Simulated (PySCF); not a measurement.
# n-isopropylacrylamide (C₆H₁₁NO): runs on many settings

Aim: see how n-isopropylacrylamide (C₆H₁₁NO) (`C=CC(=O)NC(C)C`) answers to the choice of functional, basis, grid and SCF options.

Programs: PySCF 2.14.0, with density-fitted response routines of our own. Each step states its level of theory. These are calculated values for one molecule in the gas phase, unless marked as measured. Atoms count from 0, in the outputs and in this text.

## 1. Starting geometry

19 atoms, charge 0, multiplicity 1; geometry from: GFN2-xTB.

Bonds of the start (Å): C0–C1 1.32, C1–C2 1.49, C2–O3 1.22, C2–N4 1.36, N4–C5 1.45, C5–C6 1.53, C5–C7 1.53, C0–H8 1.08, C0–H9 1.08, C1–H10 1.08, N4–H11 1.01, C5–H12 1.09, C6–H13 1.09, C6–H14 1.09, C6–H15 1.09, C7–H16 1.09, C7–H17 1.09, C7–H18 1.09.

## 2. NMR shieldings: PBE0/pcSseg-1

What the job is given:

```
{"job": {"kind": "nmr", "xc": "PBE0", "basis": "pcSseg-1"}, "charge": 0, "multiplicity": 1}
C      3.657575    -0.171568     0.134473
C      2.412833    -0.621702     0.112913
C      1.260834     0.318348     0.102900
O      1.385926     1.527765     0.112703
N      0.052345    -0.295011     0.081129
C     -1.204719     0.424155     0.054118
C     -1.971409     0.092119    -1.224611
C     -2.028701     0.093405     1.297048
H      3.839048     0.890781     0.145997
H      4.514808    -0.823113     0.140717
H      2.187273    -1.679473     0.099418
H      0.002570    -1.301584     0.073885
H     -0.933918     1.484973     0.059028
H     -1.362341     0.315207    -2.097152
H     -2.882858     0.680825    -1.277861
H     -2.239013    -0.963156    -1.245100
H     -2.947180     0.673676     1.302002
H     -1.465756     0.327858     2.197092
H     -2.287120    -0.964256     1.312107
```

Level: GIAO PBE0/pcSseg-1 NMR shielding, non-relativistic, gas phase.

Launch:

```console
OMP_NUM_THREADS=1 python probes_run.py task.json out
```

One launch serves the whole session: the jobs run in the order shown.

Output:

```text
coarse grid: 15488 points
cycle   1  E = -364.5467615950  dE =  1.103e+00  |g| = 8.834e-01  |ddm| = 3.765e+00
cycle   2  E = -364.0208078385  dE =  5.260e-01  |g| = 1.841e+00  |ddm| = 2.772e+00
cycle   3  E = -364.6967479073  dE = -6.759e-01  |g| = 2.424e-01  |ddm| = 2.192e+00
cycle   4  E = -364.7091673108  dE = -1.242e-02  |g| = 7.847e-02  |ddm| = 2.378e-01
cycle   5  E = -364.7103256939  dE = -1.158e-03  |g| = 2.820e-02  |ddm| = 6.845e-02
cycle   6  E = -364.7105009021  dE = -1.752e-04  |g| = 5.648e-03  |ddm| = 2.351e-02
cycle   7  E = -364.7105071750  dE = -6.273e-06  |g| = 1.669e-03  |ddm| = 4.671e-03
final grid: 148544 points
cycle   8  E = -364.7672363981  dE = -2.698e-05  |g| = 1.422e-02  |ddm| = 3.216e-02
cycle   9  E = -364.7671390379  dE =  9.736e-05  |g| = 2.658e-02  |ddm| = 3.205e-02
cycle  10  E = -364.7672765893  dE = -1.376e-04  |g| = 3.249e-03  |ddm| = 2.294e-02
cycle  11  E = -364.7672788657  dE = -2.276e-06  |g| = 3.667e-04  |ddm| = 2.512e-03
cycle  12  E = -364.7672788895  dE = -2.380e-08  |g| = 1.964e-04  |ddm| = 4.971e-04
cycle  13  E = -364.7672788989  dE = -9.436e-09  |g| = 4.890e-05  |ddm| = 1.842e-04
cycle  14  E = -364.7672788994  dE = -5.555e-10  |g| = 1.207e-05  |ddm| = 4.636e-05
converged SCF energy = -364.7672788994

GIAO shielding tensors (ppm)
atom      isotropic    diamagn.    paramagn.     s11        s22        s33       span
  0 C       49.972     250.782    -200.810    -73.221     46.615    176.521    249.742
  1 C       49.442     258.871    -209.429    -63.638     72.570    139.395    203.033
  2 C       23.112     246.649    -223.537    -66.170     40.619     94.888    161.058
  3 O      -26.802     403.423    -430.224   -308.858   -158.564    387.017    695.875
  4 N      109.639     332.463    -222.824     17.584    125.771    185.562    167.978
  5 C      145.641     242.968     -97.327    118.218    155.094    163.611     45.393
  6 C      160.918     247.708     -86.790    142.763    153.312    186.680     43.917
  7 C      161.068     247.403     -86.335    143.245    153.281    186.679     43.434
  8 H       24.812      30.363      -5.551     21.509     23.779     29.149      7.640
  9 H       25.705      26.947      -1.242     22.862     25.471     28.781      5.919
 10 H       25.869      32.765      -6.896     23.034     24.170     30.405      7.370
 11 H       27.434      38.717     -11.282     22.599     28.354     31.350      8.751
 12 H       26.981      32.708      -5.727     23.320     26.499     31.123      7.803
 13 H       30.352      30.969      -0.617     26.170     28.388     36.499     10.329
 14 H       30.518      29.736       0.782     26.305     27.829     37.421     11.117
 15 H       30.853      31.163      -0.310     27.838     29.075     35.646      7.807
 16 H       30.526      29.521       1.005     26.308     27.852     37.419     11.111
 17 H       30.336      30.645      -0.310     26.149     28.344     36.515     10.366
 18 H       30.859      30.956      -0.097     27.807     29.099     35.670      7.862
```

Run time: 23 s. Hardware: 1 thread of Arm Neoverse V2, shared host; peak memory 0.85 GiB.

The references, computed at this level on geometries of the same kind, shield at (ppm): 1H TMS 31.72, 13C TMS 186.9, 15N NH3 267.7, 17O H2O 336.1. Their shielding less the atom's gives the shift. The references are single molecules in the gas phase, so shifts against H2O, NH3, PH3, H3PO4 or CFCl3 are not on the usual liquid scales and can be off by tens of ppm. Atoms listed in one row are averaged.

| atoms | environment | σ (ppm) | δ (ppm) | δ scaled to CDCl3 |
| --- | --- | --- | --- | --- |
| C2 | amide carbonyl carbon | 23.1 | 163.8 | 158.0 |
| C1 | α carbon of a C=C–C=O unit | 49.4 | 137.5 | 132.3 |
| C0 | β carbon of a C=C–C=O unit | 50.0 | 137.0 | 131.8 |
| C5 | sp3 CH bonded to N | 145.6 | 41.3 | 38.4 |
| C6, C7 | methyl carbon | 161.0 | 25.9 | 23.4 |
| H8 | hydrogen on a β carbon of a C=C–C=O unit | 24.81 | 6.90 | 6.62 |
| H9 | hydrogen on a β carbon of a C=C–C=O unit | 25.70 | 6.01 | 5.77 |
| H10 | hydrogen on an α carbon of a C=C–C=O unit | 25.87 | 5.85 | 5.62 |
| H12 | hydrogen on an sp3 CH bonded to N | 26.98 | 4.74 | 4.57 |
| H11 | hydrogen on an amide-type nitrogen | 27.43 | 4.28 | – |
| H13, H14, H15, H16, H17, H18 | hydrogen on a methyl carbon | 30.57 | 1.14 | 1.18 |
| O3 | amide-type carbonyl oxygen | -26.8 | 362.9 | – |
| N4 | amide-type nitrogen | 109.6 | 158.1 | – |

The scaled column applies a straight-line fit of computed shieldings to shifts measured in CDCl3 (root-mean-square error 0.16 ppm for H, 1.9 ppm for C).

Charges from the same density, by scheme (e):

| atoms | Mulliken | IAO | Hirshfeld | ESP fit |
| --- | --- | --- | --- | --- |
| C0 | -0.07 | -0.26 | -0.07 | -0.26 |
| C1 | -0.32 | -0.20 | -0.07 | -0.37 |
| C2 | 0.56 | 0.42 | 0.16 | 0.77 |
| O3 | -0.45 | -0.52 | -0.29 | -0.57 |
| N4 | -0.52 | -0.33 | -0.10 | -0.78 |
| C5 | -0.15 | 0.00 | 0.03 | 0.72 |
| C6, C7 | -0.21 | -0.43 | -0.12 | -0.61 |

Mayer bond orders: C0–C1 1.96, C1–C2 0.94, C2–O3 1.90, C2–N4 1.13, N4–C5 0.87, C5–C6 1.04, C5–C7 1.04.

## 3. Ultraviolet spectrum: PBE0/def2-SVPD

Same as in step 2 but for these lines:

```diff
@@ -1,2 +1,2 @@
-{"job": {"kind": "nmr", "xc": "PBE0", "basis": "pcSseg-1"}, "charge": 0, "multiplicity": 1}
+{"job": {"kind": "uv", "xc": "PBE0", "basis": "def2-SVPD", "nstates": 6, "ntriplets": 2}, "charge": 0, "multiplicity": 1}
 C      3.657575    -0.171568     0.134473
```

Level: TDDFT PBE0/def2-SVPD, vertical, gas phase, core orbitals frozen in the response.

Output:

```text
coarse grid: 15488 points
cycle   1  E = -364.3521392125  dE =  1.029e+00  |g| = 8.499e-01  |ddm| = 7.338e+00
cycle   2  E = -363.8159558094  dE =  5.362e-01  |g| = 1.824e+00  |ddm| = 6.067e+00
cycle   3  E = -364.4991194425  dE = -6.832e-01  |g| = 2.234e-01  |ddm| = 5.016e+00
cycle   4  E = -364.5098694387  dE = -1.075e-02  |g| = 7.785e-02  |ddm| = 4.285e-01
cycle   5  E = -364.5110680043  dE = -1.199e-03  |g| = 2.721e-02  |ddm| = 1.290e-01
cycle   6  E = -364.5112373087  dE = -1.693e-04  |g| = 5.053e-03  |ddm| = 4.820e-02
cycle   7  E = -364.5112425264  dE = -5.218e-06  |g| = 1.451e-03  |ddm| = 1.069e-02
final grid: 148544 points
cycle   8  E = -364.5667243532  dE = -3.472e-05  |g| = 1.319e-02  |ddm| = 1.901e-01
cycle   9  E = -364.5666364302  dE =  8.792e-05  |g| = 2.468e-02  |ddm| = 5.578e-02
cycle  10  E = -364.5667605683  dE = -1.241e-04  |g| = 3.040e-03  |ddm| = 4.004e-02
cycle  11  E = -364.5667626529  dE = -2.085e-06  |g| = 3.317e-04  |ddm| = 4.913e-03
cycle  12  E = -364.5667626720  dE = -1.903e-08  |g| = 1.886e-04  |ddm| = 9.776e-04
cycle  13  E = -364.5667626810  dE = -9.013e-09  |g| = 4.616e-05  |ddm| = 3.550e-04
cycle  14  E = -364.5667626815  dE = -5.145e-10  |g| = 1.245e-05  |ddm| = 9.446e-05
converged SCF energy = -364.5667626815

Static polarisability (au): isotropic 87.290, principal 68.148 76.384 117.338

Singlet excitations
state   eV       nm        f      main configurations
  1   4.6638    265.8   0.00000   H-1->L 0.96
  2   5.5564    223.1   0.11485   H->L 0.95
  3   6.5749    188.6   0.46755   H-2->L 0.94
  4   6.6108    187.5   0.00602   H->L+1 0.94
  5   6.8588    180.8   0.01130   H-1->L+1 0.95
  6   7.4168    167.2   0.00830   H->L+2 0.54, H-2->L+1 0.26, H->L+3 0.09

Triplet excitations (Tamm-Dancoff, eV): 3.9625 4.3215
```

Run time: 39 s. Hardware: 1 thread of Arm Neoverse V2, shared host; peak memory 1 GiB.

Frontier orbitals and where they lie:

| orbital | eV | atoms |
| --- | --- | --- |
| HOMO−3 | -9.77 | C5 27 %, H12 16 %, C7 14 % |
| HOMO−2 | -8.03 | C1 35 %, C0 35 %, O3 12 % |
| HOMO−1 | -7.38 | O3 68 %, C2 10 %, C1 8 % |
| HOMO | -7.37 | N4 42 %, O3 27 %, C2 9 % |
| LUMO | -0.99 | C0 31 %, C1 23 %, C2 14 % |
| LUMO+1 | 0.46 | H11 17 %, C6 12 %, C7 12 % |
| LUMO+2 | 1.14 | H10 15 %, C1 11 %, H11 10 % |

With each of the 6 states as a Gaussian band of 0.4 eV half-width at 1/e, the curve within the window shown has maxima at 223 nm (ε 4,700), 189 nm (ε 19,000) L/(mol cm). Beyond the last state computed it falls off for lack of states. The curve at chosen wavelengths:

nm, ε (L/mol/cm) and a bar:
```
      161        202 
      167        572 #
      173       2422 ####
      178       7466 ############
      184      16277 #########################
      190      19250 ##############################
      196      13609 #####################
      201       7608 ############
      207       3779 ######
      213       3509 #####
      219       4404 #######
      224       4670 #######
      230       3982 ######
      236       2696 ####
      242       1496 ##
      247        803 #
      253        333 #
      259        122 
      265         40 
      270         15 
      276          4 
      282          1 
      288          0 
      293          0 
      299          0 
      305          0
```

Ground-state properties from the same run:

| property | computed |
| --- | --- |
| dipole moment (D) | 3.51 |
| polarisability (Å³) | 12.94 |
| HOMO–LUMO gap (eV) | 6.38 |
| −ε(HOMO) (eV) | 7.37 |

## 4. Shielding tensors: KT2/cc-pVDZ

Same as in step 3 but for these lines:

```diff
@@ -1,2 +1,2 @@
-{"job": {"kind": "uv", "xc": "PBE0", "basis": "def2-SVPD", "nstates": 6, "ntriplets": 2}, "charge": 0, "multiplicity": 1}
+{"job": {"kind": "nmr", "xc": "KT2", "basis": "cc-pVDZ", "pop": true, "scf": {"guess": "1e", "max_cycle": 70}}, "charge": 0, "multiplicity": 1}
 C      3.657575    -0.171568     0.134473
```

With the program's defaults for keys left out, this is: GIAO KT2/cc-pVDZ NMR shielding, non-relativistic, gas phase.

Output:

```text
final grid: 148544 points
cycle   1  E = -256.1881833308  dE =  6.764e+00  |g| = 1.071e+01  |ddm| = 9.295e+01
cycle   2  E = -216.6700996893  dE =  3.952e+01  |g| = 1.492e+01  |ddm| = 1.008e+02
cycle   3  E = -322.4816789011  dE = -1.058e+02  |g| = 9.668e+00  |ddm| = 6.754e+01
cycle   4  E = -361.2859214167  dE = -3.880e+01  |g| = 4.560e+00  |ddm| = 4.064e+01
cycle   5  E = -304.1308366297  dE =  5.716e+01  |g| = 1.019e+01  |ddm| = 2.521e+01
cycle   6  E = -370.5485578373  dE = -6.642e+01  |g| = 1.730e+00  |ddm| = 2.189e+01
cycle   7  E = -371.1439187251  dE = -5.954e-01  |g| = 9.595e-01  |ddm| = 3.806e+00
cycle   8  E = -371.3078376825  dE = -1.639e-01  |g| = 4.350e-01  |ddm| = 1.894e+00
cycle   9  E = -371.3351232230  dE = -2.729e-02  |g| = 3.041e-01  |ddm| = 8.886e-01
cycle  10  E = -371.3537092581  dE = -1.859e-02  |g| = 8.219e-02  |ddm| = 4.800e-01
cycle  11  E = -371.3550858168  dE = -1.377e-03  |g| = 2.525e-02  |ddm| = 1.401e-01
cycle  12  E = -371.3552075515  dE = -1.217e-04  |g| = 1.138e-02  |ddm| = 4.662e-02
cycle  13  E = -371.3552427601  dE = -3.521e-05  |g| = 2.826e-03  |ddm| = 2.024e-02
cycle  14  E = -371.3552450378  dE = -2.278e-06  |g| = 5.472e-04  |ddm| = 5.070e-03
cycle  15  E = -371.3552451151  dE = -7.727e-08  |g| = 1.633e-04  |ddm| = 1.116e-03
cycle  16  E = -371.3552451220  dE = -6.927e-09  |g| = 3.721e-05  |ddm| = 3.384e-04
cycle  17  E = -371.3552451223  dE = -3.016e-10  |g| = 1.997e-05  |ddm| = 9.262e-05
converged SCF energy = -371.3552451223

GIAO shielding tensors (ppm)
atom      isotropic    diamagn.    paramagn.     s11        s22        s33       span
  0 C       80.690     250.077    -169.387    -18.635     74.245    186.459    205.094
  1 C       75.991     258.171    -182.180    -15.688     92.795    150.865    166.554
  2 C       52.380     254.615    -202.234    -20.661     70.681    107.122    127.783
  3 O       28.824     404.488    -375.664   -214.513    -83.270    384.254    598.767
  4 N      126.831     319.550    -192.718     51.074    139.018    190.402    139.328
  5 C      154.503     247.161     -92.658    125.998    166.190    171.322     45.325
  6 C      172.109     246.506     -74.397    154.403    164.823    197.101     42.698
  7 C      172.265     246.204     -73.939    154.891    164.799    197.104     42.213
  8 H       25.230      32.301      -7.071     22.402     24.182     29.106      6.703
  9 H       26.194      26.537      -0.343     23.704     26.018     28.858      5.154
 10 H       26.115      34.022      -7.908     23.547     24.583     30.214      6.668
 11 H       27.669      38.131     -10.462     23.180     28.497     31.330      8.150
 12 H       26.746      34.299      -7.553     23.310     26.540     30.388      7.078
 13 H       30.417      31.809      -1.392     26.566     28.489     36.197      9.631
 14 H       30.430      29.054       1.376     26.395     28.022     36.874     10.479
 15 H       30.908      31.592      -0.685     28.302     29.179     35.242      6.940
 16 H       30.439      28.830       1.609     26.397     28.048     36.871     10.474
 17 H       30.405      31.352      -0.947     26.552     28.449     36.214      9.663
 18 H       30.915      31.376      -0.461     28.274     29.204     35.268      6.993
```

Wall time 37 s (1 thread of Arm Neoverse V2, shared host); peak memory 0.71 GiB.

Despite a poor start guess, the SCF converged in 17 cycles.

In short: δ C2 145.4, C1 121.8, C0 117.1, C5 43.3, H8 6.43, H10 5.54 ppm.

## 5. Shielding tensors: PBE0/pcSseg-1

Same as in step 4 but for these lines:

```diff
@@ -1,2 +1,2 @@
-{"job": {"kind": "nmr", "xc": "KT2", "basis": "cc-pVDZ", "pop": true, "scf": {"guess": "1e", "max_cycle": 70}}, "charge": 0, "multiplicity": 1}
+{"job": {"kind": "nmr", "xc": "PBE0", "basis": "pcSseg-1", "pop": true, "scf": {"damp": 0.3}}, "charge": 0, "multiplicity": 1}
 C      3.657575    -0.171568     0.134473
```

With the program's defaults for keys left out, this is: GIAO PBE0/pcSseg-1 NMR shielding, non-relativistic, gas phase.

Output:

```text
damping 0.30 in the first 6 cycles
final grid: 148544 points
cycle   1  E = -364.6026085068  dE =  1.105e+00  |g| = 8.876e-01  |ddm| = 3.762e+00
cycle   2  E = -364.5747522001  dE =  2.786e-02  |g| = 1.009e+00  |ddm| = 1.645e+00
cycle   3  E = -364.5400966044  dE =  3.466e-02  |g| = 1.113e+00  |ddm| = 1.692e+00
cycle   4  E = -364.3938223357  dE =  1.463e-01  |g| = 1.380e+00  |ddm| = 2.027e+00
cycle   5  E = -364.3171494211  dE =  7.667e-02  |g| = 1.544e+00  |ddm| = 2.296e+00
cycle   6  E = -360.4390597140  dE =  3.878e+00  |g| = 3.769e+00  |ddm| = 6.952e+00
cycle   7  E = -342.6097128025  dE =  1.783e+01  |g| = 8.780e+00  |ddm| = 1.692e+01
cycle   8  E = -363.2432584835  dE = -2.063e+01  |g| = 2.905e+00  |ddm| = 1.558e+01
cycle   9  E = -363.9972493238  dE = -7.540e-01  |g| = 1.680e+00  |ddm| = 1.540e+00
cycle  10  E = -364.5970562453  dE = -5.998e-01  |g| = 9.013e-01  |ddm| = 1.561e+00
cycle  11  E = -364.7605256692  dE = -1.635e-01  |g| = 1.668e-01  |ddm| = 9.392e-01
cycle  12  E = -364.7647488502  dE = -4.223e-03  |g| = 1.060e-01  |ddm| = 1.993e-01
cycle  13  E = -364.7671699681  dE = -2.421e-03  |g| = 2.213e-02  |ddm| = 9.091e-02
cycle  14  E = -364.7672488754  dE = -7.891e-05  |g| = 1.147e-02  |ddm| = 2.012e-02
cycle  15  E = -364.7672739803  dE = -2.510e-05  |g| = 4.558e-03  |ddm| = 1.252e-02
cycle  16  E = -364.7672787093  dE = -4.729e-06  |g| = 8.817e-04  |ddm| = 4.356e-03
cycle  17  E = -364.7672788947  dE = -1.854e-07  |g| = 1.390e-04  |ddm| = 8.511e-04
cycle  18  E = -364.7672788989  dE = -4.227e-09  |g| = 4.760e-05  |ddm| = 1.780e-04
cycle  19  E = -364.7672788991  dE = -1.577e-10  |g| = 4.185e-05  |ddm| = 6.863e-05
cycle  20  E = -364.7672788995  dE = -3.643e-10  |g| = 6.765e-06  |ddm| = 3.381e-05
converged SCF energy = -364.7672788995

GIAO shielding tensors (ppm)
atom      isotropic    diamagn.    paramagn.     s11        s22        s33       span
  0 C       49.972     250.782    -200.810    -73.221     46.615    176.522    249.743
  1 C       49.443     258.871    -209.428    -63.638     72.571    139.395    203.033
  2 C       23.113     246.649    -223.537    -66.170     40.619     94.888    161.058
  3 O      -26.800     403.423    -430.223   -308.856   -158.563    387.017    695.873
  4 N      109.640     332.463    -222.823     17.585    125.771    185.563    167.978
  5 C      145.640     242.968     -97.328    118.218    155.093    163.611     45.393
  6 C      160.918     247.708     -86.790    142.762    153.311    186.679     43.917
  7 C      161.068     247.403     -86.335    143.244    153.280    186.678     43.434
  8 H       24.812      30.363      -5.551     21.509     23.779     29.149      7.640
  9 H       25.705      26.947      -1.242     22.862     25.471     28.781      5.919
 10 H       25.870      32.765      -6.896     23.034     24.170     30.405      7.370
 11 H       27.434      38.717     -11.282     22.599     28.354     31.350      8.751
 12 H       26.981      32.708      -5.728     23.319     26.499     31.123      7.803
 13 H       30.352      30.969      -0.617     26.170     28.388     36.499     10.329
 14 H       30.518      29.736       0.782     26.305     27.829     37.421     11.117
 15 H       30.853      31.163      -0.310     27.838     29.075     35.646      7.807
 16 H       30.526      29.521       1.005     26.308     27.852     37.419     11.111
 17 H       30.336      30.645      -0.310     26.149     28.344     36.514     10.366
 18 H       30.859      30.956      -0.097     27.807     29.099     35.669      7.862
```

It took 31 s on 1 thread of Arm Neoverse V2, shared host; peak memory 0.9 GiB.

In short: δ C2 163.8, C1 137.5, C0 137.0, C5 41.3, H8 6.90, H9 6.01 ppm.

(Continued in part 2 of 2.)
